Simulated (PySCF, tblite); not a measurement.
# C2H2F2Se, a complex of two parts: NMR shifts, interaction energy, infrared bands, spin-spin couplings and core binding energies

Aim: the NMR shifts, interaction energy, infrared bands, spin-spin couplings and core binding energies of `F[Se]F` with `C#C`.

Computed with tblite 0.8.0 and PySCF 2.14.0; each step states its level. No surroundings beyond the atoms listed, unless a continuum is named. Atoms count from 0, parts from 1.

## (1) The system as given

7 atoms, charge 0, multiplicity 1; geometry: rigid parts in contact. Parts: 1 = atoms 0–2, `F[Se]F`, charge 0; 2 = atoms 3–6, `C#C`, charge 0.

## (2) Search for minima with GFN2-xTB

The job: settings as JSON, then the geometry in Å.

```
{"job": {"kind": "dock", "xc": "GFN2-xTB", "basis": "xTB"}, "charge": 0, "multiplicity": 1, "parts": [{"atoms": "0-2", "charge": 0, "multiplicity": 1}, {"atoms": "3-6", "charge": 0, "multiplicity": 1}]}
F     -1.356846    -0.132307    -0.209064
Se     0.133497     0.769238     0.215984
F      1.223348    -0.636931    -0.006920
C      2.181798     2.301632    -0.855462
C      2.105269     3.064748     0.059284
H      2.249104     1.630530    -1.659876
H      2.037873     3.735684     0.863814
```

Level: GFN2-xTB search for minima from random contacts, gas phase.

Started as:

```
> OMP_NUM_THREADS=1 python cluster_run.py task.json out
```

The driver reads the jobs from task.json and runs them one after another.

The log of the run:

```text
step      E/eV     max force
  0    -485.68512    0.537
  1    -485.68621    1.144
  2    -485.69705    0.334
  3    -485.70753    0.376
  4    -485.72080    0.640
  5    -485.74245    0.842
  6    -485.76616    0.710
  7    -485.78905    0.408
  8    -485.79827    0.209
  9    -485.80132    0.187
 10    -485.80560    0.234
 11    -485.80926    0.236
 12    -485.81230    0.215
 13    -485.81499    0.163
 14    -485.81685    0.093
 15    -485.81747    0.061
 16    -485.81786    0.061
 17    -485.81894    0.100
 18    -485.82073    0.158
 19    -485.82317    0.174
 20    -485.82499    0.119
 21    -485.82604    0.080
 22    -485.82657    0.077
 23    -485.82724    0.092
 24    -485.82842    0.111
 25    -485.82960    0.092
 26    -485.83026    0.068
 27    -485.83049    0.043
 28    -485.83068    0.063
 29    -485.83111    0.104
 30    -485.83199    0.157
 31    -485.83361    0.205
 32    -485.83550    0.178
 33    -485.83677    0.093
 34    -485.83727    0.058
 35    -485.83742    0.049
 36    -485.83759    0.049
 37    -485.83783    0.060
 38    -485.83813    0.058
 39    -485.83834    0.043
 40    -485.83846    0.035
 41    -485.83857    0.040
 42    -485.83877    0.064
 43    -485.83922    0.106
 44    -485.84018    0.166
 45    -485.84171    0.221
 46    -485.84365    0.207
 47    -485.84550    0.096
 48    -485.84630    0.152
 49    -485.84659    0.054
 50    -485.84685    0.150
 51    -485.84713    0.035
 52    -485.84725    0.027
 53    -485.84733    0.035
 54    -485.84738    0.024
 55    -485.84744    0.021
 56    -485.84754    0.025
 57    -485.84763    0.035
 58    -485.84772    0.038
 59    -485.84778    0.035
 60    -485.84789    0.036
 61    -485.84815    0.080
 62    -485.84872    0.155
 63    -485.84974    0.207
 64    -485.85101    0.163
 65    -485.85266    0.092
 66    -485.85369    0.107
 67    -485.85371    0.107
 68    -485.85468    0.116
 69    -485.85482    0.031
 70    -485.85497    0.037
 71    -485.85505    0.029
 72    -485.85507    0.016
 73    -485.85508    0.016
 74    -485.85509    0.016
 75    -485.85510    0.007

distinct minima (kcal/mol above the one taken): 0.00 0.62 4.04
by PBE0-D3(BJ)/def2-SVP single points: 0.00 1.56 7.41
binding energy -5.395 kcal/mol
```

Relaxation path:

```
step  energy from step 0 (eV)  largest force (eV/Å)
   0                   0.0000                0.5367
   3                  -0.0224                0.3765
   6                  -0.0810                0.7101
   9                  -0.1162                0.1863
  12                  -0.1272                0.2147
  15                  -0.1324                0.0605
  18                  -0.1356                0.1587
  21                  -0.1409                0.0800
  24                  -0.1433                0.1110
  27                  -0.1454                0.0429
  30                  -0.1469                0.1569
  33                  -0.1517                0.0931
  36                  -0.1525                0.0495
  39                  -0.1532                0.0425
  42                  -0.1537                0.0641
  45                  -0.1566                0.2216
  48                  -0.1612                0.1521
  51                  -0.1620                0.0342
  54                  -0.1623                0.0247
  57                  -0.1625                0.0357
  60                  -0.1628                0.0360
  63                  -0.1646                0.2071
  66                  -0.1686                0.1076
  69                  -0.1697                0.0309
  72                  -0.1700                0.0158
  75                  -0.1700                0.0070
```

Close pairs (by a distance rule), those that changed most:

```
  bond  before (Å)  after (Å)  change (Å)
F0–Se1       1.793      1.819      +0.026
 C3–C4       1.194      1.201      +0.007
Se1–F2       1.793      1.796      +0.003
 C3–H5       1.050      1.052      +0.002
 C4–H6       1.050      1.052      +0.002
```

Contacts between the parts in the structure taken on (a selection, picked against the atoms' radii; other short pairs can be missing):

```
   atoms  distance (Å)  kind (by distance and angle)  angle (°)
Se1···C4          2.81  inside the van der Waals sum          –
```

Minima and a leading contact of each: 0.00 kcal/mol, Se1···C4 2.81 Å (inside the van der Waals sum); 0.62 kcal/mol, Se1···C3 2.91 Å (inside the van der Waals sum); 4.04 kcal/mol, H5···Se1 2.75 Å (weak hydrogen bond).

## (3) Optimising the geometry at PBE0-D3(BJ)/def2-SVPD

The job: settings as JSON, then the geometry in Å.

```
{"job": {"xc": "PBE0", "basis": "def2-SVPD", "d3": "d3bj", "grid": 2, "kind": "geom", "shake": 0.01}, "charge": 0, "multiplicity": 1, "parts": [{"atoms": "0-2", "charge": 0, "multiplicity": 1}, {"atoms": "3-6", "charge": 0, "multiplicity": 1}]}
F     -1.332856    -0.314372     0.057701
Se    -0.042203     0.931744    -0.223289
F      1.177206    -0.146618     0.500787
C      2.310903     2.311018    -1.027254
C      2.056539     2.772466     0.048626
H      2.509103     1.928188    -1.976218
H      1.925971     3.216164     1.004560
```

The log of the run:

```text
step   0  E = -2677.47071226  max force = 0.024596
step   1  E = -2677.47345337  max force = 0.009951
step   2  E = -2677.47384152  max force = 0.001045
step   3  E = -2677.47392833  max force = 0.000875
step   4  E = -2677.47399131  max force = 0.000794
step   5  E = -2677.47400578  max force = 0.000464
step   6  E = -2677.47401009  max force = 0.000102
optimisation converged
```

Wall time 35 s (1 thread of AMD EPYC 9R45, shared host); peak memory 0.61 GiB.

Relaxation path:

```
step  energy from step 0 (eV)  largest force component (eV/Å)
   0                   0.0000                          1.2648
   1                  -0.0746                          0.5117
   2                  -0.0852                          0.0537
   3                  -0.0875                          0.0450
   4                  -0.0892                          0.0408
   5                  -0.0896                          0.0239
   6                  -0.0897                          0.0052
```

Close pairs (by a distance rule), those that changed most:

```
  bond  before (Å)  after (Å)  change (Å)
 C3–H5       1.042      1.075      +0.033
F0–Se1       1.816      1.787      -0.029
 C3–C4       1.198      1.217      +0.019
Se1–F2       1.782      1.764      -0.018
 C4–H6       1.062      1.075      +0.013
```

The end geometry stands in the next job.

```
                         at the end point                value
  point group (found at 0.08 Å tolerance)                   Cs
rotational constants (GHz, main isotopes)  7.869, 2.089, 1.825
                        dipole moment (D)                 3.85
```

Contacts at the end point (a selection, picked against the atoms' radii; other short pairs can be missing):

```
   atoms  distance (Å)  kind (by distance and angle)  angle (°)
Se1···C4          2.66  inside the van der Waals sum          –
```

Against the parts relaxed at this level the binding energy is -8.18 kcal/mol, without counterpoise.

## (4) Shielding tensors: PBE0/pcSseg-2

The job: settings as JSON, then the geometry in Å.

```
{"job": {"kind": "nmr", "xc": "PBE0", "basis": "pcSseg-2"}, "charge": 0, "multiplicity": 1, "parts": [{"atoms": "0-2", "charge": 0, "multiplicity": 1}, {"atoms": "3-6", "charge": 0, "multiplicity": 1}]}
F     -1.348489    -0.118401    -0.008280
Se     0.039811     0.985487    -0.226797
F      1.153710    -0.166202     0.510771
C      2.262709     2.223638    -1.015405
C      2.046622     2.708256     0.080045
H      2.517148     1.825346    -1.981286
H      1.918861     3.163737     1.045693
```

Level: GIAO PBE0/pcSseg-2 NMR shielding, non-relativistic, gas phase.

The log of the run:

```text
coarse grid: 33240 points
cycle   1  E = -2677.9857344080  dE = -6.436e-01  |g| = 1.255e+00  |ddm| = 2.207e+00
cycle   2  E = -2677.6413174244  dE =  3.444e-01  |g| = 1.887e+00  |ddm| = 1.325e+00
cycle   3  E = -2678.1033660823  dE = -4.620e-01  |g| = 3.537e-01  |ddm| = 1.005e+00
cycle   4  E = -2678.1228729535  dE = -1.951e-02  |g| = 1.055e-01  |ddm| = 2.144e-01
cycle   5  E = -2678.1242639827  dE = -1.391e-03  |g| = 3.444e-02  |ddm| = 7.984e-02
cycle   6  E = -2678.1244686931  dE = -2.047e-04  |g| = 1.182e-02  |ddm| = 2.295e-02
cycle   7  E = -2678.1244884542  dE = -1.976e-05  |g| = 1.897e-03  |ddm| = 7.811e-03
cycle   8  E = -2678.1244895167  dE = -1.062e-06  |g| = 3.720e-04  |ddm| = 2.335e-03
final grid: 69448 points
cycle   9  E = -2678.1245415023  dE = -2.408e-07  |g| = 4.688e-04  |ddm| = 1.327e-03
cycle  10  E = -2678.1245414504  dE =  5.189e-08  |g| = 7.232e-04  |ddm| = 6.546e-04
cycle  11  E = -2678.1245415373  dE = -8.683e-08  |g| = 1.160e-04  |ddm| = 4.035e-04
cycle  12  E = -2678.1245415391  dE = -1.849e-09  |g| = 1.829e-05  |ddm| = 7.335e-05
cycle  13  E = -2678.1245415392  dE = -3.593e-11  |g| = 1.652e-05  |ddm| = 2.414e-05
converged SCF energy = -2678.1245415392

GIAO shielding tensors (ppm)
atom      isotropic    diamagn.    paramagn.     s11        s22        s33       span
  0 F      206.829     470.297    -263.468     -0.893    148.569    472.812    473.704
  1 Se    -741.029    2996.013   -3737.042  -2348.148   -498.439    623.499   2971.647
  2 F      423.780     470.983     -47.203      1.255    293.192    976.895    975.640
  3 C       90.974     259.469    -168.495     14.303     39.781    218.836    204.533
  4 C       91.014     259.482    -168.468     14.253     39.828    218.959    204.706
  5 H       27.400      30.493      -3.092     22.016     25.221     34.964     12.948
  6 H       27.400      30.445      -3.045     22.003     25.237     34.961     12.958

== part 1 alone, relaxed ==
coarse grid: 17936 points
cycle   1  E = -2600.7428716050  dE = -7.737e-01  |g| = 1.209e+00  |ddm| = 1.634e+00
cycle   2  E = -2600.4382571585  dE =  3.046e-01  |g| = 1.788e+00  |ddm| = 1.103e+00
cycle   3  E = -2600.8421822198  dE = -4.039e-01  |g| = 3.258e-01  |ddm| = 8.236e-01
cycle   4  E = -2600.8585957628  dE = -1.641e-02  |g| = 8.279e-02  |ddm| = 1.555e-01
cycle   5  E = -2600.8591570681  dE = -5.613e-04  |g| = 6.544e-03  |ddm| = 2.641e-02
cycle   6  E = -2600.8591599920  dE = -2.924e-06  |g| = 1.141e-03  |ddm| = 3.216e-03
final grid: 36288 points
cycle   7  E = -2600.8591606367  dE = -2.864e-07  |g| = 1.122e-03  |ddm| = 1.447e-03
cycle   8  E = -2600.8591604050  dE =  2.317e-07  |g| = 1.670e-03  |ddm| = 1.227e-03
cycle   9  E = -2600.8591608206  dE = -4.156e-07  |g| = 2.680e-04  |ddm| = 7.517e-04
cycle  10  E = -2600.8591608311  dE = -1.055e-08  |g| = 1.762e-05  |ddm| = 1.379e-04
cycle  11  E = -2600.8591608311  dE = -7.276e-12  |g| = 1.648e-05  |ddm| = 1.366e-05
converged SCF energy = -2600.8591608311

GIAO shielding tensors (ppm)
atom      isotropic    diamagn.    paramagn.     s11        s22        s33       span
  0 F      382.641     465.246     -82.604    -21.876     69.040   1100.760   1122.636
  1 Se   -2034.673    2992.735   -5027.408  -4671.322  -1938.889    506.193   5177.514
  2 F      382.675     465.244     -82.570    -21.952     69.190   1100.786   1122.737

== part 2 alone, relaxed ==
coarse grid: 3416 points
cycle   1  E = -77.2290982824  dE =  9.582e-02  |g| = 3.220e-01  |ddm| = 1.413e+00
cycle   2  E = -77.2334025402  dE = -4.304e-03  |g| = 2.836e-01  |ddm| = 4.137e-01
cycle   3  E = -77.2546115789  dE = -2.121e-02  |g| = 1.525e-02  |ddm| = 2.593e-01
cycle   4  E = -77.2546735678  dE = -6.199e-05  |g| = 1.885e-03  |ddm| = 2.969e-02
cycle   5  E = -77.2546742356  dE = -6.678e-07  |g| = 8.041e-05  |ddm| = 3.460e-03
final grid: 33160 points
cycle   6  E = -77.2566731451  dE = -2.497e-05  |g| = 3.089e-03  |ddm| = 4.001e-02
cycle   7  E = -77.2566736804  dE = -5.353e-07  |g| = 2.804e-03  |ddm| = 6.634e-03
cycle   8  E = -77.2566757883  dE = -2.108e-06  |g| = 2.088e-04  |ddm| = 3.005e-03
cycle   9  E = -77.2566757773  dE =  1.102e-08  |g| = 2.871e-04  |ddm| = 3.145e-04
cycle  10  E = -77.2566757982  dE = -2.094e-08  |g| = 1.650e-05  |ddm| = 1.852e-04
cycle  11  E = -77.2566757983  dE = -5.750e-11  |g| = 4.754e-07  |ddm| = 8.715e-06
converged SCF energy = -77.2566757983

GIAO shielding tensors (ppm)
atom      isotropic    diamagn.    paramagn.     s11        s22        s33       span
  0 C      107.591     261.550    -153.959     21.845     21.846    279.084    257.239
  1 C      107.590     261.551    -153.961     21.844     21.844    279.083    257.240
  2 H       29.920      31.105      -1.185     24.818     24.818     40.124     15.306
  3 H       29.920      31.104      -1.185     24.818     24.818     40.123     15.306
```

Wall time 22 s (1 thread of AMD EPYC 9R45, shared host); peak memory 0.96 GiB.

No reference compound was run at this level, so shieldings alone are listed. Atoms listed in one row are averaged.

```
 atoms                       environment  σ (ppm)
C3, C4             carbon bonded to C, H     91.0
H5, H6  hydrogen on a carbon bonded to C    27.40
    F0             fluorine bonded to Se    206.8
    F2             fluorine bonded to Se    423.8
   Se1            selenium bonded to 2 F     -741
```

Charges from the same density, by scheme (e):

```
 atoms  Mulliken    IAO  Hirshfeld  ESP fit
    F0     -0.33  -0.50      -0.22    -0.21
   Se1      0.53   0.89       0.32     0.27
    F2     -0.30  -0.47      -0.18    -0.19
C3, C4     -0.04  -0.19      -0.07    -0.19
```

Mayer bond orders: F0–Se1 0.83, Se1–F2 0.90, C3–C4 2.51.

Against the parts alone, each relaxed by itself:

```
atom  σ alone (ppm)  σ in the cluster  shift on binding (ppm)
 Se1       -2034.67           -741.03                -1293.64
  F0         382.64            206.83                 +175.81
  F2         382.67            423.78                  -41.11
  C3         107.59             90.97                  +16.62
  C4         107.59             91.01                  +16.58
  H5          29.92             27.40                   +2.52
  H6          29.92             27.40                   +2.52
```

(Continued in part 2 of 4.)
